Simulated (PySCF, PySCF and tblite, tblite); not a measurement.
# C6H8F2: a path driven as rotation about a bond, and NMR exchange

How fast is rotation about a bond in C6H8F2 (`C=CC1(C(F)F)CC1`), and when do the exchanging lines merge?

Computed with tblite 0.8.0 (tight binding) and PySCF 2.14.0 (DFT, with response routines of our own); each step states its level. Atoms count from 0 throughout.

### Step 1. The starting structure

16 atoms, charge 0, multiplicity 1; geometry from: force field or distance geometry start.

Bonds of the start (Å): C0–C1 1.36, C0–H8 1.08, C0–H9 1.08, C1–C2 1.48, C1–H10 1.09, C2–C3 1.54, C2–C6 1.52, C2–C7 1.52, C3–F4 1.34, C3–F5 1.36, C3–H11 1.10, C6–C7 1.51, C6–H12 1.08, C6–H13 1.09, C7–H14 1.09, C7–H15 1.09.

### Step 2. GFN2-xTB relaxation, start minimum

The job: settings as JSON, then the geometry in Å.

```
{"job": {"xc": "GFN2-xTB", "basis": "xTB", "kind": "relax"}, "charge": 0, "multiplicity": 1}
C      2.239500    -0.136100     0.418200
C      1.142300     0.610800     0.130700
C     -0.254200     0.166800    -0.065000
C     -1.257500     1.286800    -0.379700
F     -0.870100     1.946000    -1.481700
F     -1.262300     2.181800     0.641600
C     -0.497600    -1.175000    -0.734300
C     -0.759500    -1.011800     0.742700
H      3.206300     0.334200     0.545100
H      2.179800    -1.211900     0.533500
H      1.307000     1.680800     0.050000
H     -2.282600     0.913900    -0.515700
H     -1.354600    -1.287300    -1.384300
H      0.357400    -1.777600    -1.037000
H     -1.801700    -1.008800     1.073600
H     -0.099700    -1.503600     1.450900
```

Launch:

```
OMP_NUM_THREADS=1 python ens_run.py task.json out
```

This one command runs the whole study; its stages follow in the order run.

Standard output:

```text
step      E/eV     max force
  0    -716.67097    1.864
  1    -716.72651    1.454
  2    -716.75655    0.343
  3    -716.76741    0.256
  4    -716.77199    0.193
  5    -716.77503    0.149
  6    -716.77771    0.156
  7    -716.77975    0.143
  8    -716.78126    0.094
  9    -716.78215    0.069
 10    -716.78262    0.048
 11    -716.78288    0.037
 12    -716.78307    0.032
 13    -716.78323    0.031
 14    -716.78339    0.033
 15    -716.78352    0.028
 16    -716.78361    0.020
 17    -716.78365    0.013
 18    -716.78368    0.011
 19    -716.78370    0.011
 20    -716.78372    0.013
 21    -716.78374    0.011
 22    -716.78376    0.010
 23    -716.78377    0.009
 24    -716.78379    0.009
 25    -716.78380    0.010
 26    -716.78382    0.008
 27    -716.78383    0.009
 28    -716.78385    0.008
 29    -716.78386    0.009
 30    -716.78387    0.008
 31    -716.78388    0.007
 32    -716.78388    0.005
 33    -716.78388    0.004
 34    -716.78389    0.003
 35    -716.78389    0.002
```

Gain 0.113 eV; displacement 0.03 Å root mean square.

### Step 3. Relaxed scan, rotation

The job: settings as JSON, then the geometry in Å.

```
{"job": {"xc": "GFN2-xTB", "basis": "xTB", "coordinate": [["t", [1, 2, 3, 4], 0.1111111111111111], ["t", [1, 2, 3, 5], 0.1111111111111111], ["t", [1, 2, 3, 11], 0.1111111111111111], ["t", [6, 2, 3, 4], 0.1111111111111111], ["t", [6, 2, 3, 5], 0.1111111111111111], ["t", [6, 2, 3, 11], 0.1111111111111111], ["t", [7, 2, 3, 4], 0.1111111111111111], ["t", [7, 2, 3, 5], 0.1111111111111111], ["t", [7, 2, 3, 11], 0.1111111111111111]], "kind": "drive"}, "charge": 0, "multiplicity": 1}
C      2.199739    -0.130011     0.412986
C      1.154149     0.630317     0.137850
C     -0.233497     0.148331    -0.059708
C     -1.220924     1.249244    -0.361420
F     -0.871433     1.937205    -1.479936
F     -1.258066     2.170398     0.636935
C     -0.499586    -1.184700    -0.720524
C     -0.763734    -1.021777     0.736616
H      3.178294     0.296368     0.542575
H      2.131315    -1.199612     0.520931
H      1.274388     1.700365     0.039304
H     -2.248432     0.881006    -0.508577
H     -1.337948    -1.256121    -1.397162
H      0.361634    -1.754635    -1.031131
H     -1.786864    -0.979076     1.078906
H     -0.086634    -1.478360     1.440945
```

Standard output:

```text
point  coordinate     E/eV
  0     34.700     -716.77137
  1     49.500     -716.73956
  2     64.600     -716.69967
  3     79.800     -716.67366
  4     95.100     -716.67953
  5    110.200     -716.71397
  6    125.200     -716.75252
  7    139.900     -716.77297
```

The highest point is number 3, 2.3 kcal/mol above the first.

### Step 4. Nudged elastic band, leg 1

The job: settings as JSON, then the geometry in Å.

```
{"job": {"xc": "GFN2-xTB", "basis": "xTB", "kind": "neb"}, "charge": 0, "multiplicity": 1}
C      2.199739    -0.130011     0.412986
C      1.154149     0.630317     0.137850
C     -0.233497     0.148331    -0.059708
C     -1.220924     1.249244    -0.361420
F     -0.871433     1.937205    -1.479936
F     -1.258066     2.170398     0.636935
C     -0.499586    -1.184700    -0.720524
C     -0.763734    -1.021777     0.736616
H      3.178294     0.296368     0.542575
H      2.131315    -1.199612     0.520931
H      1.274388     1.700365     0.039304
H     -2.248432     0.881006    -0.508577
H     -1.337948    -1.256121    -1.397162
H      0.361634    -1.754635    -1.031131
H     -1.786864    -0.979076     1.078906
H     -0.086634    -1.478360     1.440945
```

Standard output:

```text
image   E - E0 / eV
  0       0.0000
  1       0.0281
  2       0.0840
  3       0.1119
  4       0.0907
  5       0.0348
  6       0.0093
```

The highest point is number 3, 2.6 kcal/mol above the first.

### Step 5. Saddle search, leg 1

The job: settings as JSON, then the geometry in Å.

```
{"job": {"xc": "GFN2-xTB", "basis": "xTB", "kind": "saddle"}, "charge": 0, "multiplicity": 1}
C      2.172274    -0.156661     0.553592
C      1.141955     0.634209     0.301328
C     -0.226439     0.175420    -0.036099
C     -1.250519     1.276146    -0.298634
F     -1.782397     1.182183    -1.546583
F     -0.716651     2.518242    -0.233143
C     -0.394885    -1.095473    -0.841543
C     -0.764324    -1.086526     0.601223
H      3.139572     0.253050     0.784683
H      2.107309    -1.231831     0.537037
H      1.277914     1.705170     0.325466
H     -2.095545     1.254990     0.410052
H     -1.180038    -1.119961    -1.581495
H      0.507692    -1.601710    -1.148170
H     -1.811413    -1.113437     0.865824
H     -0.124505    -1.593811     1.306461
```

Standard output:

```text
step      E/eV     max force
  0    -716.67204   0.0362
  1    -716.67194   0.0671
  2    -716.67210   0.0216
  3    -716.67206   0.0050
  4    -716.67207   0.0036
lowest wavenumbers (cm-1): -61.7 96.4 218.6 263.0 289.2 298.9
```

Point group C1; 1 imaginary mode, 62i cm⁻¹, carried by F4, F5. Steps downhill from it reached both ends.

### Step 6. Shieldings, start: BP86/pcSseg-1

The job: settings as JSON, then the geometry in Å.

```
{"job": {"kind": "nmr", "xc": "BP86", "basis": "pcSseg-1", "pop": false}, "charge": 0, "multiplicity": 1}
C      2.199739    -0.130011     0.412986
C      1.154149     0.630317     0.137850
C     -0.233497     0.148331    -0.059708
C     -1.220924     1.249244    -0.361420
F     -0.871433     1.937205    -1.479936
F     -1.258066     2.170398     0.636935
C     -0.499586    -1.184700    -0.720524
C     -0.763734    -1.021777     0.736616
H      3.178294     0.296368     0.542575
H      2.131315    -1.199612     0.520931
H      1.274388     1.700365     0.039304
H     -2.248432     0.881006    -0.508577
H     -1.337948    -1.256121    -1.397162
H      0.361634    -1.754635    -1.031131
H     -1.786864    -0.979076     1.078906
H     -0.086634    -1.478360     1.440945
```

Standard output:

```text
coarse grid: 13648 points
cycle   1  E = -432.8337402625  dE =  9.572e-01  |g| = 7.982e-01  |ddm| = 3.625e+00
cycle   2  E = -432.6208824853  dE =  2.129e-01  |g| = 1.380e+00  |ddm| = 1.611e+00
cycle   3  E = -432.9533005980  dE = -3.324e-01  |g| = 1.410e-01  |ddm| = 1.064e+00
cycle   4  E = -432.9569900655  dE = -3.689e-03  |g| = 6.167e-02  |ddm| = 1.751e-01
cycle   5  E = -432.9577312302  dE = -7.412e-04  |g| = 2.815e-02  |ddm| = 7.814e-02
cycle   6  E = -432.9579208309  dE = -1.896e-04  |g| = 7.657e-03  |ddm| = 2.568e-02
cycle   7  E = -432.9579347534  dE = -1.392e-05  |g| = 2.234e-03  |ddm| = 9.481e-03
cycle   8  E = -432.9579358027  dE = -1.049e-06  |g| = 3.084e-04  |ddm| = 2.421e-03
final grid: 133432 points
cycle   9  E = -433.0416169975  dE = -1.023e-04  |g| = 5.993e-03  |ddm| = 6.139e-02
cycle  10  E = -433.0416064838  dE =  1.051e-05  |g| = 8.797e-03  |ddm| = 1.305e-02
cycle  11  E = -433.0416255932  dE = -1.911e-05  |g| = 1.852e-03  |ddm| = 8.795e-03
cycle  12  E = -433.0416261892  dE = -5.960e-07  |g| = 6.041e-04  |ddm| = 2.044e-03
cycle  13  E = -433.0416263253  dE = -1.361e-07  |g| = 2.387e-04  |ddm| = 6.758e-04
cycle  14  E = -433.0416263374  dE = -1.209e-08  |g| = 3.463e-05  |ddm| = 2.258e-04
cycle  15  E = -433.0416263376  dE = -2.127e-10  |g| = 1.598e-05  |ddm| = 4.458e-05
converged SCF energy = -433.0416263376

GIAO shielding tensors (ppm)
atom      isotropic    diamagn.    paramagn.     s11        s22        s33       span
  0 C       69.718     256.441    -186.723    -41.511     80.230    170.434    211.944
  1 C       37.573     249.983    -212.409    -78.772     32.865    158.627    237.399
  2 C      151.661     256.028    -104.367    110.052    143.085    201.847     91.796
  3 C       49.476     238.632    -189.156     26.697     57.163     64.570     37.872
  4 F      281.389     474.298    -192.909    174.713    313.447    356.006    181.293
  5 F      281.290     474.297    -193.006    174.566    313.409    355.896    181.329
  6 C      160.967     252.549     -91.582    126.332    168.586    187.983     61.651
  7 C      161.025     252.546     -91.521    126.446    168.597    188.031     61.585
  8 H       26.451      29.020      -2.569     23.849     25.157     30.349      6.500
  9 H       26.838      33.505      -6.667     22.852     25.298     32.364      9.512
 10 H       24.595      30.893      -6.298     22.216     22.664     28.905      6.689
 11 H       26.117      29.221      -3.104     23.872     25.331     29.149      5.277
 12 H       30.704      31.749      -1.045     25.338     27.729     39.044     13.706
 13 H       30.850      32.535      -1.685     25.796     28.649     38.106     12.310
 14 H       30.705      31.748      -1.043     25.338     27.731     39.045     13.708
 15 H       30.849      32.536      -1.687     25.795     28.646     38.106     12.310
```

It took 26 s on 1 thread of Arm Neoverse V2, shared host; peak memory 0.62 GiB.

This run: HOMO -6.27 eV, LUMO -1.08 eV; dipole 2.23 D.

### Step 7. Shieldings, saddle of leg 1: BP86/pcSseg-1

The job: settings as JSON, then the geometry in Å.

```
{"job": {"kind": "nmr", "xc": "BP86", "basis": "pcSseg-1", "pop": false}, "charge": 0, "multiplicity": 1}
C      2.166588    -0.156982     0.571486
C      1.144088     0.635507     0.296145
C     -0.222565     0.176620    -0.049183
C     -1.250643     1.277988    -0.292265
F     -1.843105     1.159473    -1.510181
F     -0.705113     2.516715    -0.280766
C     -0.390132    -1.092799    -0.856361
C     -0.758513    -1.087578     0.586150
H      3.132320     0.250137     0.812264
H      2.094921    -1.231557     0.569809
H      1.284376     1.706164     0.311721
H     -2.060511     1.277890     0.457080
H     -1.179148    -1.123646    -1.591647
H      0.513219    -1.597326    -1.161872
H     -1.806515    -1.114681     0.846551
H     -0.119267    -1.595926     1.291070
```

Standard output:

```text
coarse grid: 13648 points
cycle   1  E = -432.8271812847  dE =  9.602e-01  |g| = 7.994e-01  |ddm| = 3.599e+00
cycle   2  E = -432.6066558429  dE =  2.205e-01  |g| = 1.393e+00  |ddm| = 1.563e+00
cycle   3  E = -432.9469208923  dE = -3.403e-01  |g| = 1.480e-01  |ddm| = 1.037e+00
cycle   4  E = -432.9510017127  dE = -4.081e-03  |g| = 6.615e-02  |ddm| = 1.841e-01
cycle   5  E = -432.9518735979  dE = -8.719e-04  |g| = 2.981e-02  |ddm| = 8.067e-02
cycle   6  E = -432.9520883311  dE = -2.147e-04  |g| = 7.503e-03  |ddm| = 2.703e-02
cycle   7  E = -432.9521028192  dE = -1.449e-05  |g| = 2.157e-03  |ddm| = 9.614e-03
cycle   8  E = -432.9521031537  dE = -3.345e-07  |g| = 3.272e-04  |ddm| = 2.298e-03
final grid: 133432 points
cycle   9  E = -433.0349710455  dE = -9.909e-05  |g| = 6.162e-03  |ddm| = 6.709e-02
cycle  10  E = -433.0349635016  dE =  7.544e-06  |g| = 8.110e-03  |ddm| = 1.315e-02
cycle  11  E = -433.0349801039  dE = -1.660e-05  |g| = 1.161e-03  |ddm| = 7.828e-03
cycle  12  E = -433.0349802709  dE = -1.670e-07  |g| = 5.516e-04  |ddm| = 1.504e-03
cycle  13  E = -433.0349803402  dE = -6.930e-08  |g| = 1.829e-04  |ddm| = 5.735e-04
cycle  14  E = -433.0349803483  dE = -8.114e-09  |g| = 3.713e-05  |ddm| = 1.951e-04
cycle  15  E = -433.0349803486  dE = -2.509e-10  |g| = 1.529e-05  |ddm| = 4.043e-05
converged SCF energy = -433.0349803486

GIAO shielding tensors (ppm)
atom      isotropic    diamagn.    paramagn.     s11        s22        s33       span
  0 C       71.301     256.661    -185.360    -37.009     80.368    170.545    207.555
  1 C       36.984     249.588    -212.604    -77.482     32.114    156.319    233.801
  2 C      151.680     258.435    -106.755    113.300    137.194    204.546     91.246
  3 C       52.804     236.093    -183.289     32.661     58.792     66.960     34.299
  4 F      283.461     472.681    -189.220    178.872    315.487    356.023    177.151
  5 F      288.269     472.821    -184.552    196.468    306.713    361.626    165.157
  6 C      156.843     251.286     -94.443    118.394    168.247    183.887     65.493
  7 C      155.884     252.081     -96.197    116.648    167.057    183.947     67.299
  8 H       26.561      29.121      -2.560     24.160     25.135     30.387      6.227
  9 H       26.886      33.694      -6.808     22.948     25.325     32.384      9.436
 10 H       24.441      31.595      -7.154     21.751     22.473     29.098      7.347
 11 H       25.458      28.050      -2.592     22.293     25.067     29.013      6.719
 12 H       29.978      31.344      -1.366     24.313     28.309     37.313     13.000
 13 H       30.826      32.468      -1.642     25.781     28.698     38.000     12.219
 14 H       30.804      31.563      -0.759     25.398     28.307     38.708     13.310
 15 H       30.732      32.572      -1.840     25.624     28.803     37.769     12.145
```

Wall time 31 s (1 thread of Arm Neoverse V2, shared host); peak memory 0.62 GiB.

This run: HOMO -6.19 eV, LUMO -1.13 eV; dipole 1.94 D.

Orbitals, density, ELF and potential are computed afterwards from the orbital file.

Frontier orbitals at BP86/pcSseg-1, with the share of their density that lies nearest to each atom:

```tsv
orbital	energy (eV)	lies on
HOMO	-6.19	C0 34 %; C1 22 %; C2 11 %
LUMO	-1.13	C0, C1 about 28 % each; H8, H9, H10 about 8 % each
```

ELF in a plane through or near 8 of the atoms.

Values, 10 rows by 14 columns:
```
0.00 0.00 0.00 0.00 0.00 0.00 0.00 0.00 0.00 0.00 0.00 0.00 0.00 0.00
0.00 0.00 0.00 0.00 0.00 0.00 0.00 0.00 0.03 0.03 0.00 0.00 0.00 0.00
0.00 0.00 0.00 0.00 0.00 0.81 0.77 0.07 0.80 0.80 0.17 0.00 0.00 0.00
0.00 0.00 0.86 0.98 0.15 0.82 0.99 0.04 0.73 0.59 0.02 0.00 0.00 0.00
0.00 0.01 0.93 0.99 0.26 0.76 0.49 0.62 0.87 0.28 0.20 0.06 0.00 0.00
0.00 0.00 0.03 0.56 0.98 0.29 0.30 0.30 0.35 0.05 0.13 0.01 0.00 0.00
0.00 0.00 0.01 0.88 0.98 0.03 0.22 0.88 0.41 0.02 0.00 0.00 0.00 0.00
0.00 0.00 0.00 0.00 0.00 0.00 0.10 0.49 0.18 0.01 0.00 0.00 0.00 0.00
0.00 0.00 0.00 0.00 0.00 0.00 0.00 0.01 0.01 0.00 0.00 0.00 0.00 0.00
0.00 0.00 0.00 0.00 0.00 0.00 0.00 0.00 0.00 0.00 0.00 0.00 0.00 0.00
```
The map spans 11.4 Å across and 9.7 Å up, centred on the molecule. Atoms in the plane (x, y in Å): C0 (-2.2, 0.4), C1 (-1.0, 0.9), C2 (0.3, 0.1), C3 (1.6, 0.9), F5 (1.3, 2.3), H8 (-3.1, 1.0), H9 (-2.4, -0.7), H10 (-0.9, 2.0).

On the surface of density 0.002 e/bohr³ the electrostatic potential runs from -0.81 V near F4 to 1.09 V near H11.

### Step 8. Shieldings, end: BP86/pcSseg-1

The job: settings as JSON, then the geometry in Å.

```
{"job": {"kind": "nmr", "xc": "BP86", "basis": "pcSseg-1", "pop": false}, "charge": 0, "multiplicity": 1}
C      2.133110    -0.141913     0.711569
C      1.094185     0.630775     0.442487
C     -0.224119     0.160905    -0.041321
C     -1.203484     1.294803    -0.258541
F     -2.428767     0.851528    -0.628262
F     -0.786602     2.110245    -1.264541
C     -0.321951    -1.020881    -0.978462
C     -0.791309    -1.157489     0.429723
H      3.063107     0.273756     1.055973
H      2.104197    -1.212699     0.601530
H      1.176596     1.703219     0.560080
H     -1.335946     1.924753     0.637187
H     -1.063158    -0.973324    -1.761647
H      0.602021    -1.494209    -1.271123
H     -1.853781    -1.210116     0.612563
H     -0.193672    -1.724708     1.126112
```

Standard output:

```text
coarse grid: 13648 points
cycle   1  E = -432.8341464334  dE =  9.597e-01  |g| = 7.957e-01  |ddm| = 3.612e+00
cycle   2  E = -432.6146784696  dE =  2.195e-01  |g| = 1.387e+00  |ddm| = 1.606e+00
cycle   3  E = -432.9524371118  dE = -3.378e-01  |g| = 1.505e-01  |ddm| = 1.085e+00
cycle   4  E = -432.9566142536  dE = -4.177e-03  |g| = 6.948e-02  |ddm| = 1.931e-01
cycle   5  E = -432.9576185743  dE = -1.004e-03  |g| = 3.004e-02  |ddm| = 8.318e-02
cycle   6  E = -432.9578360575  dE = -2.175e-04  |g| = 7.341e-03  |ddm| = 2.689e-02
cycle   7  E = -432.9578491154  dE = -1.306e-05  |g| = 2.110e-03  |ddm| = 9.376e-03
cycle   8  E = -432.9578500940  dE = -9.786e-07  |g| = 3.194e-04  |ddm| = 2.241e-03
final grid: 133432 points
cycle   9  E = -433.0413653118  dE = -9.574e-05  |g| = 6.151e-03  |ddm| = 6.043e-02
cycle  10  E = -433.0413548298  dE =  1.048e-05  |g| = 8.792e-03  |ddm| = 1.336e-02
cycle  11  E = -433.0413743062  dE = -1.948e-05  |g| = 1.495e-03  |ddm| = 8.708e-03
cycle  12  E = -433.0413746688  dE = -3.625e-07  |g| = 4.884e-04  |ddm| = 1.739e-03
cycle  13  E = -433.0413747048  dE = -3.609e-08  |g| = 2.243e-04  |ddm| = 5.282e-04
cycle  14  E = -433.0413747232  dE = -1.840e-08  |g| = 4.466e-05  |ddm| = 2.268e-04
cycle  15  E = -433.0413747236  dE = -3.791e-10  |g| = 1.989e-05  |ddm| = 5.409e-05
converged SCF energy = -433.0413747236

GIAO shielding tensors (ppm)
atom      isotropic    diamagn.    paramagn.     s11        s22        s33       span
  0 C       69.633     256.224    -186.590    -40.440     78.708    170.633    211.074
  1 C       36.276     251.346    -215.070    -78.602     36.419    151.011    229.614
  2 C      151.787     257.357    -105.570    114.114    140.416    200.830     86.716
  3 C       54.216     238.097    -183.882     32.187     60.929     69.531     37.344
  4 F      309.647     472.916    -163.269    209.694    331.990    387.257    177.563
  5 F      293.547     473.939    -180.393    192.073    330.075    358.493    166.420
  6 C      161.976     251.824     -89.848    132.043    166.222    187.662     55.619
  7 C      159.770     252.317     -92.547    126.845    166.141    186.324     59.480
  8 H       26.480      29.028      -2.548     23.911     25.284     30.247      6.336
  9 H       26.785      33.541      -6.756     22.782     25.248     32.324      9.543
 10 H       24.980      31.441      -6.461     22.750     23.420     28.770      6.020
 11 H       25.044      28.672      -3.628     22.710     23.861     28.560      5.850
 12 H       30.141      31.257      -1.116     24.286     28.386     37.750     13.464
 13 H       30.940      32.546      -1.607     25.763     28.558     38.499     12.736
 14 H       30.505      31.483      -0.978     24.391     28.887     38.237     13.845
 15 H       30.985      32.635      -1.650     25.701     28.694     38.559     12.859
```

Run time: 26 s. Hardware: 1 thread of Arm Neoverse V2, shared host; peak memory 0.62 GiB.

In short: HOMO -6.28 eV, LUMO -1.19 eV; dipole 1.77 D.

(Continued in part 2 of 2.)
